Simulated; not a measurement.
# Ga49N48: the cost of one run

Program: an electronic-structure code, PAW, plane waves. These are calculated values, not measurements.

### 1 Starting point

97 atoms (49 Ga, 48 N); a = 9.548 Å, b = 11.025 Å, c = 10.371 Å, α = 90.00°, β = 90.00°, γ = 90.00°. All atoms were shaken off their sites by about 0.02 Å along each axis; atoms next to an added one may be pushed further to make room. Defect site 1: (0.500, 0.583, 0.438). Defect site 2: (0.667, 0.500, 0.344). Starting moments add up to 1 μB.

Plan of the steps: (2) PBEsol relaxation at the single k point (¼, ¼, ¼), on 1 × NVIDIA GB200 with 8 threads of Arm Neoverse-V2; (3) HSE06 single point at the single k point (¼, ¼, ¼), on 1 × NVIDIA GB200 with 8 threads of Arm Neoverse-V2; (4) r²SCAN single point at the single k point (¼, ¼, ¼), on 1 × NVIDIA GB200 with 8 threads of Arm Neoverse-V2.

### 2 Relaxing the atoms with PBEsol

Contents of in.yaml:

```yaml
crystal:
  lattice:
    - [9.548238, 0.000000, 0.000000]
    - [0.000000, 11.025355, 0.000000]
    - [0.000000, 0.000000, 10.371236]
  atoms:
    - { symbol: Ga, position: [0.164070, 0.084292, 0.252831] }
    - { symbol: Ga, position: [0.171789, 0.081442, 0.748562] }
    - { symbol: Ga, position: [0.003366, 0.331811, 0.251521] }
    - { symbol: Ga, position: [0.999306, 0.336308, 0.748238] }
    - { symbol: Ga, position: [0.501553, 0.083226, 0.252410] }
    - { symbol: Ga, position: [0.502719, 0.081328, 0.751279] }
    - { symbol: Ga, position: [0.333772, 0.333076, 0.252806] }
    - { symbol: Ga, position: [0.335420, 0.335579, 0.750307] }
    - { symbol: Ga, position: [0.165892, 0.584715, 0.248024] }
    - { symbol: Ga, position: [0.167399, 0.580669, 0.751067] }
    - { symbol: Ga, position: [0.001016, 0.835387, 0.251225] }
    - { symbol: Ga, position: [0.001297, 0.833083, 0.750435] }
    - { symbol: Ga, position: [0.827342, 0.086110, 0.250414] }
    - { symbol: Ga, position: [0.832343, 0.082338, 0.752048] }
    - { symbol: Ga, position: [0.666285, 0.330894, 0.253437], spin: 0.1 }
    - { symbol: Ga, position: [0.666764, 0.332354, 0.746929] }
    - { symbol: Ga, position: [0.499959, 0.585530, 0.247355], spin: 0.1 }
    - { symbol: Ga, position: [0.499174, 0.582074, 0.753216] }
    - { symbol: Ga, position: [0.333389, 0.832018, 0.253078] }
    - { symbol: Ga, position: [0.332934, 0.831047, 0.751744] }
    - { symbol: Ga, position: [0.834217, 0.580655, 0.247899], spin: 0.1 }
    - { symbol: Ga, position: [0.833382, 0.583267, 0.750325] }
    - { symbol: Ga, position: [0.668962, 0.834007, 0.251926] }
    - { symbol: Ga, position: [0.666140, 0.836553, 0.750309] }
    - { symbol: Ga, position: [0.499468, 0.583710, 0.437516], spin: 0.1 }
    - { symbol: Ga, position: [0.998659, 0.167458, 0.499754] }
    - { symbol: Ga, position: [0.998578, 0.163431, 0.997187] }
    - { symbol: Ga, position: [0.332083, 0.165100, 0.497423] }
    - { symbol: Ga, position: [0.335109, 0.168990, 0.999939] }
    - { symbol: Ga, position: [0.166412, 0.417488, 0.496745] }
    - { symbol: Ga, position: [0.168015, 0.416618, 0.000289] }
    - { symbol: Ga, position: [0.999112, 0.665642, 0.499136] }
    - { symbol: Ga, position: [0.002278, 0.667843, 0.997055] }
    - { symbol: Ga, position: [0.663815, 0.165256, 0.502585] }
    - { symbol: Ga, position: [0.666249, 0.169337, 0.001127] }
    - { symbol: Ga, position: [0.500671, 0.417693, 0.502729], spin: 0.1 }
    - { symbol: Ga, position: [0.502070, 0.414361, 0.997674] }
    - { symbol: Ga, position: [0.333781, 0.668968, 0.497558], spin: 0.1 }
    - { symbol: Ga, position: [0.334708, 0.666641, 0.003705] }
    - { symbol: Ga, position: [0.167130, 0.918379, 0.497335] }
    - { symbol: Ga, position: [0.166850, 0.917866, 0.999004] }
    - { symbol: Ga, position: [0.834669, 0.417149, 0.499301] }
    - { symbol: Ga, position: [0.831838, 0.417306, 0.998995] }
    - { symbol: Ga, position: [0.667182, 0.667389, 0.499494], spin: 0.1 }
    - { symbol: Ga, position: [0.665666, 0.671162, 0.000905] }
    - { symbol: Ga, position: [0.497338, 0.915989, 0.499030] }
    - { symbol: Ga, position: [0.497321, 0.914154, 0.999370] }
    - { symbol: Ga, position: [0.831317, 0.919661, 0.501581] }
    - { symbol: Ga, position: [0.834726, 0.917806, 0.000193] }
    - { symbol: N, position: [0.998990, 0.168054, 0.187719] }
    - { symbol: N, position: [0.993916, 0.170944, 0.685780] }
    - { symbol: N, position: [0.337358, 0.165921, 0.189454] }
    - { symbol: N, position: [0.334624, 0.166241, 0.686700] }
    - { symbol: N, position: [0.167262, 0.418804, 0.189110] }
    - { symbol: N, position: [0.171737, 0.418882, 0.687588] }
    - { symbol: N, position: [0.998749, 0.667174, 0.185908] }
    - { symbol: N, position: [0.997394, 0.667011, 0.686941] }
    - { symbol: N, position: [0.668443, 0.168089, 0.187199] }
    - { symbol: N, position: [0.664193, 0.162106, 0.686285] }
    - { symbol: N, position: [0.499000, 0.416866, 0.188015] }
    - { symbol: N, position: [0.501121, 0.417179, 0.688785] }
    - { symbol: N, position: [0.333210, 0.666338, 0.190793] }
    - { symbol: N, position: [0.335469, 0.666576, 0.687749] }
    - { symbol: N, position: [0.168605, 0.917072, 0.187387] }
    - { symbol: N, position: [0.163786, 0.917149, 0.682780] }
    - { symbol: N, position: [0.837439, 0.418000, 0.188283] }
    - { symbol: N, position: [0.834210, 0.416215, 0.689209] }
    - { symbol: N, position: [0.670604, 0.667825, 0.187398] }
    - { symbol: N, position: [0.666950, 0.665888, 0.689455] }
    - { symbol: N, position: [0.497249, 0.915335, 0.187983] }
    - { symbol: N, position: [0.500708, 0.919318, 0.686829] }
    - { symbol: N, position: [0.830682, 0.920251, 0.186825] }
    - { symbol: N, position: [0.832333, 0.918287, 0.686645] }
    - { symbol: N, position: [0.164600, 0.083174, 0.438352] }
    - { symbol: N, position: [0.166909, 0.082104, 0.940191] }
    - { symbol: N, position: [0.997674, 0.332710, 0.435535] }
    - { symbol: N, position: [0.996717, 0.330520, 0.939276] }
    - { symbol: N, position: [0.498459, 0.080963, 0.436675] }
    - { symbol: N, position: [0.499913, 0.083750, 0.938491] }
    - { symbol: N, position: [0.333473, 0.338076, 0.437712] }
    - { symbol: N, position: [0.332534, 0.333769, 0.937737] }
    - { symbol: N, position: [0.169797, 0.580828, 0.437592] }
    - { symbol: N, position: [0.167212, 0.583388, 0.938363] }
    - { symbol: N, position: [0.003323, 0.833836, 0.433496] }
    - { symbol: N, position: [0.999506, 0.833860, 0.937178] }
    - { symbol: N, position: [0.832920, 0.086958, 0.437325] }
    - { symbol: N, position: [0.829275, 0.084602, 0.936047] }
    - { symbol: N, position: [0.671095, 0.335162, 0.439019], spin: 0.1 }
    - { symbol: N, position: [0.668558, 0.332563, 0.937545] }
    - { symbol: N, position: [0.500747, 0.580936, 0.938465] }
    - { symbol: N, position: [0.332884, 0.834186, 0.438723] }
    - { symbol: N, position: [0.334968, 0.834103, 0.935672] }
    - { symbol: N, position: [0.831113, 0.582895, 0.438392], spin: 0.1 }
    - { symbol: N, position: [0.836776, 0.582775, 0.937270] }
    - { symbol: N, position: [0.668623, 0.835588, 0.441309] }
    - { symbol: N, position: [0.665074, 0.832296, 0.936041] }
    - { symbol: N, position: [0.666547, 0.500086, 0.340966], spin: 0.1 }
  symmetry: { detect: false }
kpoints:
  mp_grid: { grid: [1, 1, 1], shift: [0.25, 0.25, 0.25] }
hamiltonian:
  xc: pbesol
total_charge: 2
magnetization:
  spin_polarized: true
scf:
  occupations: { method: fermi_dirac, width: 0.01 }
relax:
  f_tol: 0.03
  max_steps: 80
  escape_saddle: false
  adjacent_minimum: "off"
output:
  forces: true
  eigenvalues: true
  populations: true
  charged_corrections: { epsilon: 9.5 }
```

Command:

```sh
> dft run in.yaml --threads 8 --pin off --max-ram 118750MiB --runs-dir r --events-out ev --progress --plain --backend cuda --devices 0, --max-vram 170GiB
```

Q: Estimate wall time and peak memory on 1 × NVIDIA GB200 with 8 threads of Arm Neoverse-V2, shared host.

About 25 s, with a peak of 2.1 GiB on the host.
